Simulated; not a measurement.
# CH6FGeN: vertical energies of changing the electron count in Python

A script is to give vertical energies of changing the electron count; the system is CH6FGeN.

Program: an electronic-structure code through its Python package. Level of theory: PBE+D4/def2-SVPD. These are calculated values, not measurements.

## 1. The structure

Bond lengths: C1–Ge2 1.885 Å, Ge2–N3 1.835 Å, Ge2–F4 1.694 Å, C1–H5 1.168 Å, C1–H6 1.124 Å, C1–H7 1.130 Å, Ge2–H8 1.577 Å, N3–H9 1.040 Å, N3–H10 1.067 Å. Angles (14 of 15 angles, heavy atoms first): C1–Ge2–N3 108.3°, C1–Ge2–F4 111.9°, N3–Ge2–F4 108.4°, C1–Ge2–H8 109.3°, N3–Ge2–H8 108.8°, F4–Ge2–H8 110.1°, Ge2–C1–H5 110.1°, Ge2–C1–H6 113.4°, Ge2–C1–H7 112.6°, Ge2–N3–H9 110.2°, Ge2–N3–H10 108.9°, H5–C1–H6 105.6°, H5–C1–H7 106.9°, H6–C1–H7 107.9°.

No structure file is read: the coordinates are typed or built in the script.

## 2. The script

Contents of ip_ch6fgen.py:

```python
"""Removing and adding an electron on CH6FGeN at fixed geometry."""

import dft

BASIS_SET = "def2-SVPD"
FUNCTIONAL = "PBE"
DISPERSION = "d4"


def energy_of(molecule, charge=0, unpaired=0):
    calc = (
        molecule.calculation()
        .basis(gaussian=BASIS_SET)
        .functional(FUNCTIONAL, dispersion=DISPERSION)
    )
    if charge:
        calc = calc.charge(charge)
    if unpaired:
        calc = calc.spin("collinear", total=unpaired)
    report = calc.run(threads=1).report
    if report["published_state_doubts"]:
        print("  doubts:", report["published_state_doubts"])
    return report["free_energy_ev"]


def main() -> None:
    geometry = (
        dft.Crystal.molecule()
        .atom("C", (-0.882, 1.103, -0.1115))
        .atom("Ge", (-0.0393, -0.5622, -0.3786))
        .atom("N", (1.123, -0.8484, 1.0123))
        .atom("F", (-1.1552, -1.8359, -0.4128))
        .atom("H", (-1.6372, 1.3145, -0.9764))
        .atom("H", (-1.486, 1.1501, 0.8356))
        .atom("H", (-0.1489, 1.9629, -0.0989))
        .atom("H", (0.7794, -0.5222, -1.7256))
        .atom("H", (1.6587, -1.726, 0.8582))
        .atom("H", (1.8708, -0.0869, 1.0008))
    )

    # delta-SCF style differences, no relaxation
    parent = energy_of(geometry, 0, 0)
    cation = energy_of(geometry, 1, 1)
    print(f"E(N)   = {parent:.5f} eV")
    print(f"E(N-1) = {cation:.5f} eV  (1 unpaired)")
    print(f"vertical ionisation energy {cation - parent:.3f} eV")
    anion = energy_of(geometry, -1, 1)
    print(f"E(N+1) = {anion:.5f} eV  (1 unpaired)")
    print(f"vertical electron affinity {parent - anion:.3f} eV" + ("" if anion < parent else " (unbound in this basis)"))
    print(f"fundamental gap IP - EA = {cation + anion - 2 * parent:.3f} eV")


if __name__ == "__main__":
    main()
```

## 3. The input behind the calls

The engine receives this input (first run):

```yaml
crystal:
  periodic: [false, false, false]
  atoms:
    - { symbol: C, position_ang: [-0.882, 1.103, -0.1115] }
    - { symbol: Ge, position_ang: [-0.0393, -0.5622, -0.3786] }
    - { symbol: "N", position_ang: [1.123, -0.8484, 1.0123] }
    - { symbol: F, position_ang: [-1.1552, -1.8359, -0.4128] }
    - { symbol: H, position_ang: [-1.6372, 1.3145, -0.9764] }
    - { symbol: H, position_ang: [-1.486, 1.1501, 0.8356] }
    - { symbol: H, position_ang: [-0.1489, 1.9629, -0.0989] }
    - { symbol: H, position_ang: [0.7794, -0.5222, -1.7256] }
    - { symbol: H, position_ang: [1.6587, -1.726, 0.8582] }
    - { symbol: H, position_ang: [1.8708, -0.0869, 1.0008] }
basis:
  gaussian:
    orbitals: def2-SVPD
hamiltonian:
  xc: pbe
  dispersion: d4
```

## 4. Launch

On the command line:

```sh
$ python ip_ch6fgen.py
```

Log:

```text
E(N)   = -61836.11911 eV
E(N-1) = -61826.45242 eV  (1 unpaired)
vertical ionisation energy 9.667 eV
E(N+1) = -61834.93946 eV  (1 unpaired)
vertical electron affinity -1.180 eV (unbound in this basis)
fundamental gap IP - EA = 10.846 eV
```

It took 40 s on 1 thread of Arm Neoverse V1, shared host; peak memory 0.35 GiB.

## 5. What changed from run to run

The engine's inputs for the other runs:

Run 2, against run 1:

```diff
@@ -19,0 +20,4 @@
+magnetization:
+  spin_polarized: true
+  initial_magnetization: 1.0
+total_charge: 1.0
```

Run 3, against run 1:

```diff
@@ -19,0 +20,4 @@
+magnetization:
+  spin_polarized: true
+  initial_magnetization: 1.0
+total_charge: -1.0
```

## 6. The engine's runs

One row for each of the 3 runs:

```csv
run,system,unpaired or total moment,energy (eV),<S²>,SCF cycles,CPU time (s)
1,CH6FGeN,not set,-61836.1191,0.00,18,5
2,"CH6FGeN, charge +1",1,-61826.4524,0.76,37,15
3,"CH6FGeN, charge -1",1,-61834.9395,0.75,41,20
```

Totals carry meaning only in balanced differences at one level of theory.

## 7. Results

| quantity | value |
| --- | --- |
| vertical ionisation energy | 9.667 eV |
| vertical electron affinity | -1.180 eV |
| runs compared | 3 |

The ionisation energy is a difference of two total energies at the neutral geometry. The added electron isn't bound in this basis, so the negative affinity reflects the basis as much as the molecule. At this unrelaxed geometry removing an electron costs 9.67 eV and an added one is unbound in this basis (by 1.18 eV). What to keep in mind:
- The geometry is a force-field or estimated start, not a minimum of this method, and the basis set is short of its limit. All parts are taken at fixed geometry, without zero-point energy. At an unrelaxed start these energies can be a whole eV from those at the minimum, and a small affinity can change sign.
- A negative electron affinity means that the anion is unbound here; its size hangs on the basis and tends to about zero as the basis grows, and so does its part in any gap built on it.
